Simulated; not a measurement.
# Hf2SnS3: from a guess to a relaxed structure, part 3 of 4

The task: take a trial cell of Hf2SnS3 to zero force and stress.

DFT PBE, scalar-relativistic, plane waves, PAW. The steps go on from the part before.

### Step 4. Another rough relaxation

The end of the coarse run is made exact in the group found at a tolerance of 0.06 Å and reduced to its primitive cell.

input.yaml

```yaml
crystal:
  lattice:
    - [4.6090803961, 0.0, 0.0]
    - [-2.3045401981, 3.9915807111, 0.0]
    - [0.0, 0.0, 6.2429260146]
  atoms:
    - { symbol: Hf, position: [0.3333333333, 0.6666666667, 0.7583227499] }
    - { symbol: Hf, position: [0.3333333333, 0.6666666667, 0.2416772501] }
    - { symbol: Sn, position: [0.6666666667, 0.3333333333, 0.5] }
    - { symbol: S, position: [0.6666666667, 0.3333333333, 0.0] }
    - { symbol: S, position: [0.0, 0.0, 0.5] }
    - { symbol: S, position: [0.0, 0.0, 0.0] }
basis:
  ecutwfc: 420
kpoints:
  mp_grid: { grid: [6, 6, 4] }
hamiltonian:
  xc: pbe
scf:
  occupations: { method: gaussian, width: 0.1 }
  lower_state_search: "off"
output:
  forces: true
  stress: true
  eigenvalues: true
relax:
  adjacent_minimum: "off"
  f_tol: 0.04
  max_steps: 70
  cell: { stress_tol: 0.4 }
```

The run is started by

```bash
> dft run input.yaml --threads 1 --pin off --max-ram 2560MiB --backend cpu --events-out ev --progress --plain --runs-dir out
```

The program printed:

```text
Warning: RAYON_NUM_THREADS=1 ignored (pool sized by the plan → 1); use --threads N
Engine: dft, aarch64-unknown-linux-gnu
Pseudopotentials: kind: paw
Pseudopotential: Hf, paw, valence charge 26, recommended cutoff 420 eV (normal), Hf.paw
Pseudopotential: Sn, paw, valence charge 14, recommended cutoff 420 eV (normal), Sn.paw
Pseudopotential: S, paw, valence charge 6, recommended cutoff 420 eV (normal), S.paw
Functional definition: PBE
  parameter kappa = 0.804
  parameter beta = 0.06672455060314922
  exchange = pbe_x(kappa = kappa, mu = beta*pi^2/3)
  correlation = pbe_c(beta = beta)
Crystal: 6 atoms, lattice volume = 114.854 Å³
Basis set: ecut = 420 eV, 2223 PW (Γ), exchange–correlation on 64×64×90 points (8 copies of the dense FFT grid, shifted against one another)
Bands: 51, of which v1, the nominal top of the filled ones, is band 42 counted from 1 (41 counted from 0)
Symmetry: 12 space group operations
Space group: P-6m2 (ITA 187), of the structure as read, at distance tolerance 4.9e-5 Å
k-points: 21 of 144 (time reversal used)
Non-local potential: Hf, projectors of the file, l = 0: 3, l = 1: 2, l = 2: 2, l = 3: 3
Non-local potential: Sn, projectors of the file, l = 0: 2, l = 1: 2, l = 2: 2, l = 3: 2
Non-local potential: S, projectors of the file, l = 0: 2, l = 1: 2, l = 2: 2
PAW form: soft (Blöchl's): semilocal exchange-correlation on the pseudo side does not see the compensation charge
PAW one-centre angular grid: Hf, 590 points (default); XC on 64 Gauss nodes
PAW one-centre angular grid: Sn, 590 points (default); XC on 64 Gauss nodes
PAW one-centre angular grid: S, 110 points (default); XC on 64 Gauss nodes
Initial density: superposition of atomic densities (neutral atoms: chi_scale 0, normalization atom), corrected by the library's trained network
Initial wavefunctions: pseudopotential atomic-orbital guess
Functional: x = pbe(κ = 0.804, μ = 0.2195149727645171), c = pbe(β = 0.06672455060314922)
SCF iter   1: F=—  HF=-40173.041126 eV  |F-HF|=—  |Δ(HF+E_count)|=         —  Δρ=6.63e-3  dr2=2.53e-1  ethr=1.77e-3  ⟨swp⟩=6.0  Hψ=3749  notcnv=0
preconditioner: auto → Kerker (q_TF=auto, 2.590 Å⁻¹)  [metal: Δε(μ)=0.011 eV  Ē_g=12.974 eV  σ=0.100 eV  W_gap=0.06  n_scr=34 (ndim 8)  ℏωp=28.6 eV  f_vac=0.000  D(μ)=4.37/eV (n_scr^D=34)]
SCF iter   2: F=—  HF=-40173.016060 eV  |F-HF|=—  |Δ(HF+E_count)|=   2.51e-2  Δρ=3.52e-3  dr2=7.84e-2  ethr=3.01e-4  ⟨swp⟩=1.0  Hψ=1240  notcnv=0  defer=3
SCF iter   3: F=—  HF=-40173.004064 eV  |F-HF|=—  |Δ(HF+E_count)|=   1.20e-2  Δρ=9.57e-4  dr2=3.36e-3  ethr=9.33e-5  ⟨swp⟩=2.0  Hψ=1246  notcnv=0  defer=3
SCF iter   4: F=—  HF=-40173.003725 eV  |F-HF|=—  |Δ(HF+E_count)|=   3.39e-4  Δρ=5.16e-4  dr2=3.65e-4  ethr=4.00e-6  ⟨swp⟩=2.3  Hψ=1812  notcnv=0  defer=3
SCF iter   5: F=—  HF=-40173.003374 eV  |F-HF|=—  |Δ(HF+E_count)|=   3.51e-4  Δρ=2.54e-4  dr2=8.66e-5  ethr=4.35e-7  ⟨swp⟩=2.0  Hψ=1910  notcnv=0  defer=3
SCF iter   6: F=—  HF=-40173.003374 eV  |F-HF|=—  |Δ(HF+E_count)|=   9.36e-8  Δρ=5.98e-5  dr2=4.55e-6  ethr=1.03e-7  ⟨swp⟩=2.0  Hψ=1611  notcnv=0  defer=21
SCF iter   7: F=—  HF=-40173.003375 eV  |F-HF|=—  |Δ(HF+E_count)|=   2.90e-7  Δρ=1.55e-5  dr2=3.66e-7  ethr=5.41e-9  ⟨swp⟩=2.0  Hψ=1721  notcnv=0  defer=22
SCF iter   8: F=-40173.003375 eV  HF=-40173.003375 eV  |F-HF|=1.00e-8  |Δ(HF+E_count)|=   3.54e-8  Δρ=4.61e-6  dr2=3.03e-8  ethr=1.19e-10  ⟨swp⟩=10.1  Hψ=4826  notcnv=0
SCF 1 converged in 8 iterations: F = -40173.003375 eV  dr2 = 3.03e-8
relax step   1: F+E_penalty+E_count = -40173.00337467 eV  Δ(F+E_penalty+E_count) = +0.000e0 eV  max|allowed force component| = 1.351e-1 eV/Å  Δτ_max = 0.0000 Å  P = -0.342 GPa  Ω = 114.854 Å³  (8 SCF iters, dr2 threshold 1.00e-7 eV, accepted)
Crystal: 6 atoms, lattice volume = 111.730 Å³
Basis set: ecut = 420 eV, 2197 PW (Γ), exchange–correlation on 64×64×90 points (8 copies of the dense FFT grid, shifted against one another)
Initial density: handed on by an earlier stage of this run
Initial wavefunctions: those handed on with the density
iter 1 solved again at ethr=2.60e-4 eV; its pass at ethr=3.10e-3 eV (dr2=2.19e-1 eV) is discarded
SCF iter   1: F=—  HF=-40173.048708 eV  |F-HF|=—  |Δ(HF+E_count)|=         —  Δρ=8.68e-3  dr2=2.22e-1  ethr=2.60e-4  ⟨swp⟩=2.0  Hψ=5135  notcnv=0
preconditioner: auto → Resta (q_TF=auto, 2.602 Å⁻¹)  ε∞=6.0  [insulator: Δε(μ)=0.109 eV  Ē_g=12.976 eV  σ=0.100 eV  W_gap=0.54  n_scr=22 (ndim 8)  ℏωp=29.0 eV  f_vac=0.000  D(μ)=3.76/eV (n_scr^D=22)  ε∞_Penn≈6.0]
SCF iter   2: F=—  HF=-40173.008731 eV  |F-HF|=—  |Δ(HF+E_count)|=   4.00e-2  Δρ=3.90e-3  dr2=3.81e-2  ethr=2.60e-4  ⟨swp⟩=2.0  Hψ=1327  notcnv=0
preconditioner: auto → Kerker (q_TF=auto, 2.602 Å⁻¹)  [metal: Δε(μ)=0.073 eV  Ē_g=13.000 eV  σ=0.100 eV  W_gap=0.39  n_scr=22 (ndim 8)  ℏωp=29.0 eV  f_vac=0.000  D(μ)=3.87/eV (n_scr^D=22)]
SCF iter   3: F=—  HF=-40172.999606 eV  |F-HF|=—  |Δ(HF+E_count)|=   9.12e-3  Δρ=9.24e-4  dr2=1.68e-3  ethr=4.54e-5  ⟨swp⟩=2.0  Hψ=1841  notcnv=0
SCF iter   4: F=—  HF=-40172.999022 eV  |F-HF|=—  |Δ(HF+E_count)|=   5.84e-4  Δρ=5.01e-4  dr2=6.48e-4  ethr=1.99e-6  ⟨swp⟩=2.0  Hψ=1962  notcnv=0
SCF iter   5: F=—  HF=-40172.998779 eV  |F-HF|=—  |Δ(HF+E_count)|=   2.43e-4  Δρ=2.18e-4  dr2=1.37e-4  ethr=7.71e-7  ⟨swp⟩=2.0  Hψ=1627  notcnv=0
SCF iter   6: F=—  HF=-40172.998733 eV  |F-HF|=—  |Δ(HF+E_count)|=   4.59e-5  Δρ=6.74e-5  dr2=7.09e-6  ethr=1.64e-7  ⟨swp⟩=2.0  Hψ=1903  notcnv=0
SCF iter   7: F=—  HF=-40172.998733 eV  |F-HF|=—  |Δ(HF+E_count)|=   3.46e-7  Δρ=1.77e-5  dr2=6.08e-7  ethr=8.44e-9  ⟨swp⟩=2.0  Hψ=1763  notcnv=0
SCF iter   8: F=-40172.998733 eV  HF=-40172.998733 eV  |F-HF|=2.76e-8  |Δ(HF+E_count)|=   2.18e-7  Δρ=5.46e-6  dr2=4.48e-8  ethr=7.14e-10  ⟨swp⟩=7.8  Hψ=5522  notcnv=0
SCF 2 converged in 8 iterations: F = -40172.998733 eV  dr2 = 4.48e-8
relax step   2: F+E_penalty+E_count = -40172.99873267 eV  Δ(F+E_penalty+E_count) = +4.642e-3 eV  max|allowed force component| = 4.470e-1 eV/Å  Δτ_max = 0.0212 Å  P = +2.551 GPa  Ω = 111.730 Å³  energy of the carried Pulay correction = +6.426e-4 eV  (8 SCF iters, dr2 threshold 6.00e-7 eV, rejected (line search))
Crystal: 6 atoms, lattice volume = 114.282 Å³
Basis set: ecut = 420 eV, 2235 PW (Γ), exchange–correlation on 64×64×90 points (8 copies of the dense FFT grid, shifted against one another)
iter 1 solved again at ethr=1.03e-4 eV; its pass at ethr=3.10e-3 eV (dr2=8.63e-2 eV) is discarded
SCF iter   1: F=—  HF=-40173.062321 eV  |F-HF|=—  |Δ(HF+E_count)|=         —  Δρ=5.24e-3  dr2=8.63e-2  ethr=1.03e-4  ⟨swp⟩=1.0  Hψ=5212  notcnv=0
preconditioner: auto → Kerker (q_TF=auto, 2.592 Å⁻¹)  [metal: Δε(μ)=0.015 eV  Ē_g=12.989 eV  σ=0.100 eV  W_gap=0.08  n_scr=34 (ndim 8)  ℏωp=28.6 eV  f_vac=0.000  D(μ)=5.21/eV (n_scr^D=40)]
SCF iter   2: F=—  HF=-40173.049556 eV  |F-HF|=—  |Δ(HF+E_count)|=   1.28e-2  Δρ=2.92e-3  dr2=2.72e-2  ethr=1.03e-4  ⟨swp⟩=1.6  Hψ=1085  notcnv=0
SCF iter   3: F=—  HF=-40173.043640 eV  |F-HF|=—  |Δ(HF+E_count)|=   5.92e-3  Δρ=6.02e-4  dr2=8.39e-4  ethr=3.23e-5  ⟨swp⟩=3.0  Hψ=1933  notcnv=0
SCF iter   4: F=—  HF=-40173.043200 eV  |F-HF|=—  |Δ(HF+E_count)|=   4.40e-4  Δρ=3.87e-4  dr2=2.20e-4  ethr=9.99e-7  ⟨swp⟩=2.0  Hψ=1969  notcnv=0
SCF iter   5: F=—  HF=-40173.043126 eV  |F-HF|=—  |Δ(HF+E_count)|=   7.43e-5  Δρ=1.62e-4  dr2=3.60e-5  ethr=2.62e-7  ⟨swp⟩=2.0  Hψ=1646  notcnv=0
SCF iter   6: F=—  HF=-40173.043115 eV  |F-HF|=—  |Δ(HF+E_count)|=   1.10e-5  Δρ=3.56e-5  dr2=1.71e-6  ethr=4.29e-8  ⟨swp⟩=2.0  Hψ=1815  notcnv=0
SCF iter   7: F=—  HF=-40173.043117 eV  |F-HF|=—  |Δ(HF+E_count)|=   2.30e-6  Δρ=1.08e-5  dr2=1.69e-7  ethr=2.04e-9  ⟨swp⟩=2.0  Hψ=1948  notcnv=0
SCF iter   8: F=—  HF=-40173.043117 eV  |F-HF|=—  |Δ(HF+E_count)|=   2.81e-8  Δρ=3.33e-6  dr2=1.39e-8  ethr=2.02e-10  ⟨swp⟩=2.0  Hψ=1956  notcnv=0
SCF iter   9: F=-40173.043117 eV  HF=-40173.043117 eV  |F-HF|=2.64e-9  |Δ(HF+E_count)|=   1.61e-9  Δρ=1.21e-6  dr2=2.40e-9  ethr=4.57e-12  ⟨swp⟩=5.5  Hψ=4221  notcnv=0
SCF 3 converged in 9 iterations: F = -40173.043117 eV  dr2 = 2.40e-9
relax step   3: F+E_penalty+E_count = -40173.04311721 eV  Δ(F+E_penalty+E_count) = -3.974e-2 eV  max|allowed force component| = 8.178e-3 eV/Å  Δτ_max = 0.0048 Å  P = +0.088 GPa  Ω = 114.282 Å³  energy of the carried Pulay correction = +1.163e-4 eV  (9 SCF iters, accepted)
Crystal: 6 atoms, lattice volume = 114.302 Å³
iter 1 solved again at ethr=9.97e-6 eV; its pass at ethr=3.10e-3 eV (dr2=8.37e-3 eV) is discarded
SCF iter   1: F=—  HF=-40173.048857 eV  |F-HF|=—  |Δ(HF+E_count)|=         —  Δρ=2.11e-3  dr2=8.63e-3  ethr=9.97e-6  ⟨swp⟩=2.0  Hψ=5417  notcnv=0
preconditioner: auto → Kerker (q_TF=auto, 2.592 Å⁻¹)  [metal: Δε(μ)=0.068 eV  Ē_g=12.945 eV  σ=0.100 eV  W_gap=0.37  n_scr=22 (ndim 8)  ℏωp=28.6 eV  f_vac=0.000  D(μ)=4.34/eV (n_scr^D=34)]
SCF iter   2: F=—  HF=-40173.047375 eV  |F-HF|=—  |Δ(HF+E_count)|=   1.48e-3  Δρ=1.17e-3  dr2=2.73e-3  ethr=9.97e-6  ⟨swp⟩=1.2  Hψ=1076  notcnv=0
SCF iter   3: F=—  HF=-40173.046651 eV  |F-HF|=—  |Δ(HF+E_count)|=   7.24e-4  Δρ=2.74e-4  dr2=1.75e-4  ethr=3.25e-6  ⟨swp⟩=2.2  Hψ=1734  notcnv=0
SCF iter   4: F=—  HF=-40173.046588 eV  |F-HF|=—  |Δ(HF+E_count)|=   6.32e-5  Δρ=1.45e-4  dr2=2.94e-5  ethr=2.08e-7  ⟨swp⟩=2.0  Hψ=1954  notcnv=0
SCF iter   5: F=—  HF=-40173.046568 eV  |F-HF|=—  |Δ(HF+E_count)|=   2.01e-5  Δρ=7.05e-5  dr2=4.66e-6  ethr=3.50e-8  ⟨swp⟩=2.0  Hψ=1956  notcnv=0
SCF iter   6: F=-40173.046568 eV  HF=-40173.046568 eV  |F-HF|=2.37e-8  |Δ(HF+E_count)|=   2.63e-7  Δρ=1.15e-5  dr2=1.54e-7  ethr=7.14e-10  ⟨swp⟩=5.9  Hψ=5776  notcnv=0
SCF 4 converged in 6 iterations: F = -40173.046568 eV  dr2 = 1.54e-7
relax step   4: F+E_penalty+E_count = -40173.04656787 eV  Δ(F+E_penalty+E_count) = -3.451e-3 eV  max|allowed force component| = 5.488e-2 eV/Å  Δτ_max = 0.0025 Å  P = +0.125 GPa  Ω = 114.302 Å³  energy of the carried Pulay correction = +1.123e-4 eV  (6 SCF iters, dr2 threshold 6.00e-7 eV, accepted)
Crystal: 6 atoms, lattice volume = 114.401 Å³
iter 1 solved again at ethr=3.16e-6 eV; its pass at ethr=3.10e-3 eV (dr2=2.65e-3 eV) is discarded
SCF iter   1: F=—  HF=-40173.049920 eV  |F-HF|=—  |Δ(HF+E_count)|=         —  Δρ=9.90e-4  dr2=2.73e-3  ethr=3.16e-6  ⟨swp⟩=2.0  Hψ=4719  notcnv=0
preconditioner: auto → Kerker (q_TF=auto, 2.591 Å⁻¹)  [metal: Δε(μ)=0.013 eV  Ē_g=12.953 eV  σ=0.100 eV  W_gap=0.07  n_scr=34 (ndim 8)  ℏωp=28.6 eV  f_vac=0.000  D(μ)=4.87/eV (n_scr^D=40)]
SCF iter   2: F=—  HF=-40173.049549 eV  |F-HF|=—  |Δ(HF+E_count)|=   3.71e-4  Δρ=5.30e-4  dr2=7.88e-4  ethr=3.16e-6  ⟨swp⟩=1.4  Hψ=1080  notcnv=0
SCF iter   3: F=—  HF=-40173.049375 eV  |F-HF|=—  |Δ(HF+E_count)|=   1.74e-4  Δρ=1.31e-4  dr2=5.73e-5  ethr=9.38e-7  ⟨swp⟩=2.2  Hψ=1710  notcnv=0
SCF iter   4: F=—  HF=-40173.049357 eV  |F-HF|=—  |Δ(HF+E_count)|=   1.83e-5  Δρ=6.40e-5  dr2=7.08e-6  ethr=6.82e-8  ⟨swp⟩=2.0  Hψ=1921  notcnv=0
SCF iter   5: F=—  HF=-40173.049353 eV  |F-HF|=—  |Δ(HF+E_count)|=   3.90e-6  Δρ=3.88e-5  dr2=1.31e-6  ethr=8.43e-9  ⟨swp⟩=2.0  Hψ=1947  notcnv=0
SCF iter   6: F=-40173.049353 eV  HF=-40173.049353 eV  |F-HF|=1.34e-8  |Δ(HF+E_count)|=   6.75e-8  Δρ=5.44e-6  dr2=2.73e-8  ethr=7.14e-10  ⟨swp⟩=6.5  Hψ=4820  notcnv=0
SCF 5 converged in 6 iterations: F = -40173.049353 eV  dr2 = 2.73e-8
relax step   5: F+E_penalty+E_count = -40173.04935284 eV  Δ(F+E_penalty+E_count) = -2.785e-3 eV  max|allowed force component| = 1.146e-2 eV/Å  Δτ_max = 0.0024 Å  P = -0.001 GPa  Ω = 114.401 Å³  energy of the carried Pulay correction = +9.215e-5 eV  (6 SCF iters, dr2 threshold 6.00e-7 eV, accepted)
Initial wavefunctions: pseudopotential atomic-orbital guess (no wavefunctions were taken with the density)
iter 1 solved again at ethr=6.49e-8 eV; its pass at ethr=3.10e-3 eV (dr2=5.45e-5 eV) is discarded
SCF iter   1: F=—  HF=-40173.049361 eV  |F-HF|=—  |Δ(HF+E_count)|=         —  Δρ=2.24e-5  dr2=9.68e-8  ethr=6.49e-8  ⟨swp⟩=3.8  Hψ=6684  notcnv=0
preconditioner: auto → Kerker (q_TF=auto, 2.591 Å⁻¹)  [metal: Δε(μ)=0.019 eV  Ē_g=12.950 eV  σ=0.100 eV  W_gap=0.11  n_scr=34 (ndim 8)  ℏωp=28.6 eV  f_vac=0.000  D(μ)=4.80/eV (n_scr^D=40)]
SCF iter   2: F=—  HF=-40173.049363 eV  |F-HF|=—  |Δ(HF+E_count)|=   2.18e-6  Δρ=1.23e-5  dr2=4.18e-8  ethr=1.15e-10  ⟨swp⟩=2.5  Hψ=2003  notcnv=0
SCF iter   3: F=—  HF=-40173.049363 eV  |F-HF|=—  |Δ(HF+E_count)|=   8.78e-8  Δρ=5.56e-6  dr2=9.80e-9  ethr=4.98e-11  ⟨swp⟩=2.0  Hψ=1636  notcnv=0
SCF iter   4: F=-40173.049363 eV  HF=-40173.049363 eV  |F-HF|=2.18e-10  |Δ(HF+E_count)|=   2.03e-8  Δρ=9.26e-7  dr2=1.15e-9  ethr=4.57e-12  ⟨swp⟩=6.1  Hψ=4390  notcnv=0
SCF 6 converged in 4 iterations: F = -40173.049363 eV  dr2 = 1.15e-9
relax step   6: F+E_penalty+E_count = -40173.04936349 eV  Δ(F+E_penalty+E_count) = -1.065e-5 eV  max|allowed force component| = 1.143e-2 eV/Å  Δτ_max = 0.0000 Å  P = -0.003 GPa  Ω = 114.401 Å³  stress off target by 2.35e-2 GPa  SCF on the basis re-selected at this cell (its energy is not comparable with the rows above)  (4 SCF iters)
basis re-selected at this cell: Δ(F+E_penalty+E_count) = -1.065e-5 eV, ΔP = -0.002 GPa vs the last step (what re-selecting the basis moved, of the pressure what is left beyond the Pulay correction that the steps carried, after the strain that the cell walked since its last selection, with what the two solves' SCF thresholds leave and, on support functions, any second-order correction that the steps lacked; it is no measure of the basis error at this ecutwfc). This SCF's stress stands 2.35e-2 GPa from its target on what of the cell is left free (relax.cell.stress_tol is 4.00e-1 GPa) and its largest allowed force component is 1.14e-2 eV/Å (relax.f_tol is 4.00e-2 eV/Å): within both
SCF converged after 4 iterations
Free energy (F): -40173.049363 eV
Harris-Foulkes:  -40173.049363 eV  (|F-HF|=2.18e-10)
Internal energy: -40173.025351 eV  (E = F + TS)
E sigma→0 (E₀):  -40173.037357 eV
Entropy (-TS):   -0.024012 eV (-4.002 meV/atom)
Fermi energy:    14.904792 eV
--- Per-component energies (eV) ---
  E_band       = -135.123128
  E_kinetic    = 1348.980787
  E_local      = -13426.444578  (includes V_loc(G=0)·N_el)
  E_nonlocal   = -2435.318176
  E_hartree    = 6390.404745
  E_xc         = -1272.143788
  E_vxc        = -888.953619  (∫ρ·V_xc dr)
  E_paw        = -19787.953569  (= ΣΔE_a)
  E_vpaw       = 2485.801427  (= ΣTr[D̂ρ^β])
  E_aug_tail   = 0.000002  (compensation charges beyond the density's cutoff)
  E_ewald      = -10990.550774
  E_smearing   = -0.024012  (= −TS)
  E_closure    = -0.000000  (closes the sum)
  Σ components = -40173.049363   (vs F -40173.049363, Δ=0.00e0)
--- Forces (eV/Å), atoms counted from 1 ---
  atom   1  Hf     0.00000000    -0.00000000     0.01142632
  atom   2  Hf    -0.00000000    -0.00000000    -0.01142632
  atom   3  Sn    -0.00000000     0.00000000     0.00000000
  atom   4  S      0.00000000    -0.00000000    -0.00000000
  atom   5  S     -0.00000000    -0.00000000    -0.00000000
  atom   6  S      0.00000000     0.00000000     0.00000000
  max |Σ_I F_I| component: 1.76e-16 eV/Å
--- Stress (GPa, compression-positive) ---
        0.007646       0.000000       0.000000
        0.000000       0.007646       0.000000
        0.000000       0.000000      -0.023541
  P = ⅓ Tr σ = -0.0027 GPa (-0.027 kbar)
--- Band table (eV; the first three rows and the last of 21) ---
  k-point 0: bands = ["-48.2199", "-48.1830", "-17.0194", "-16.9173", "-16.9173", "-16.8450", "-16.8450", "-16.3835", "-6.6312", "-6.6112", "-6.6112", "-6.5936", "-6.5936", "-0.5189", "1.1146", "1.7713", "1.7791", "1.7842", "1.7856", "1.7911", "1.7911", "1.8091", "1.8091", "1.8159", "1.8159", "1.8460", "1.8588", "1.8588", "1.8819", "3.7568", "7.5299", "8.8276", "8.8276", "8.9364", "10.6458", "10.6458", "11.7109", "11.7262", "11.7262", "12.6193", "13.5962", "13.5962", "14.4496", "14.8143", "14.8143", "17.4327", "17.9013", "17.9013", "18.0042", "18.0373", "18.0373"]
  k-point 1: bands = ["-48.2155", "-48.1874", "-16.9393", "-16.9079", "-16.9079", "-16.8545", "-16.8545", "-16.4709", "-6.6300", "-6.6113", "-6.6113", "-6.5936", "-6.5936", "-0.3741", "0.8752", "1.7685", "1.7791", "1.7844", "1.7854", "1.7936", "1.7936", "1.8066", "1.8066", "1.8213", "1.8213", "1.8390", "1.8527", "1.8527", "1.8728", "3.7463", "7.7865", "8.9948", "8.9948", "9.1163", "10.3172", "10.3172", "11.8235", "11.8235", "12.0777", "13.0834", "13.3754", "13.3754", "13.5839", "15.5077", "15.5077", "16.7895", "17.6764", "17.6764", "17.7090", "17.7727", "17.7727"]
  k-point 2: bands = ["-48.2089", "-48.1940", "-16.8921", "-16.8921", "-16.8705", "-16.8705", "-16.8019", "-16.6155", "-6.6288", "-6.6114", "-6.6114", "-6.5935", "-6.5935", "-0.1501", "0.5578", "1.7667", "1.7787", "1.7847", "1.7851", "1.7981", "1.7981", "1.8018", "1.8018", "1.8309", "1.8309", "1.8414", "1.8424", "1.8424", "1.8601", "3.7420", "7.8184", "9.2875", "9.2875", "9.8775", "9.8775", "10.3179", "10.8115", "11.9528", "11.9528", "13.1921", "13.1921", "13.6667", "14.7062", "15.5947", "15.8300", "16.7014", "16.7014", "16.7448", "16.7448", "17.6613", "17.6613"]
  k-point 20: bands = ["-48.2088", "-48.1939", "-16.9002", "-16.8994", "-16.8773", "-16.8771", "-16.7998", "-16.6133", "-6.6153", "-6.6138", "-6.6110", "-6.6035", "-6.5837", "1.1440", "1.1591", "1.5938", "1.7807", "1.7815", "1.7819", "1.7826", "1.8023", "1.8118", "1.8137", "1.8214", "1.8307", "1.8392", "1.8415", "1.8431", "1.8459", "1.8576", "5.7472", "7.9334", "8.2910", "10.9250", "11.0365", "11.5661", "11.7090", "11.8469", "13.7349", "13.9130", "14.1120", "15.0190", "15.2487", "15.9733", "16.1057", "16.3767", "16.4519", "16.4961", "16.6946", "17.5597", "17.6912"]
--- Relaxed structure (5 steps of the walk, 4 accepted, 1 SCFs on fresh bases) ---
  F+E_penalty+E_count = -40173.04936349 eV   max|allowed force component| = 1.143e-2 eV/Å   (the final SCF, on the basis selected at the relaxed cell)
  cell:  # Å, volume = 114.4010 Å³
    - [4.663805929106057, 2.921024824334799e-11, 0.0]
    - [-2.331902964578325, 4.0389744129117275, 0.0]
    - [0.0, 0.0, 6.073207444820611]
  atoms:
    - { symbol: Hf, position: [0.33333333333333326, 0.6666666666666666, 0.7583105934883385] }
    - { symbol: Hf, position: [0.33333333333333326, 0.6666666666666666, 0.2416894065116617] }
    - { symbol: Sn, position: [0.6666666666666665, 0.3333333333333333, 0.5] }
    - { symbol: S, position: [0.6666666666666665, 0.3333333333333333, 0.0] }
    - { symbol: S, position: [2.011094498119398e-34, -6.192058420455349e-34, 0.5] }
    - { symbol: S, position: [-4.5830307563018824e-35, 8.926214086612786e-34, 0.0] }
```

Run time: 99 s. Hardware: 1 thread of Arm Neoverse V1, shared host; peak memory 0.41 GiB.

The steps of the relaxation:

| step | energy from step 1 (eV/cell) | largest force component (eV/Å) | pressure (GPa) | volume (Å³) |
| --- | --- | --- | --- | --- |
| 1 | 0.0000 | 0.1351 | -0.34 | 114.85 |
| 2 | 0.0046 | 0.4470 | 2.55 | 111.73 |
| 3 | -0.0397 | 0.0082 | 0.09 | 114.28 |
| 4 | -0.0432 | 0.0549 | 0.12 | 114.30 |
| 5 | -0.0460 | 0.0115 | 0.00 | 114.40 |
| 6 | -0.0460 | 0.0114 | 0.00 | 114.40 |

Step 1 is the start. Step 6 repeats the geometry before it on a plane-wave basis chosen anew for that cell, so its energy need not be comparable with the rows above. Step 2 was tried and not accepted.

|  | before | after | change |
| --- | --- | --- | --- |
| a (Å) | 4.609 | 4.664 | +1.2 % |
| b (Å) | 4.609 | 4.664 | +1.2 % |
| c (Å) | 6.243 | 6.073 | -2.7 % |
| volume (Å³/atom) | 19.14 | 19.07 | -0.4 % |
| shortest distance (Å) | 2.661 | 2.693 | +1.2 % |
| space group (0.01 Å) | P-6m2 | P-6m2 | same |

The run keeps the 12 symmetry operations of the start, so it could not have lowered the symmetry.

[end of part 3 of 4]
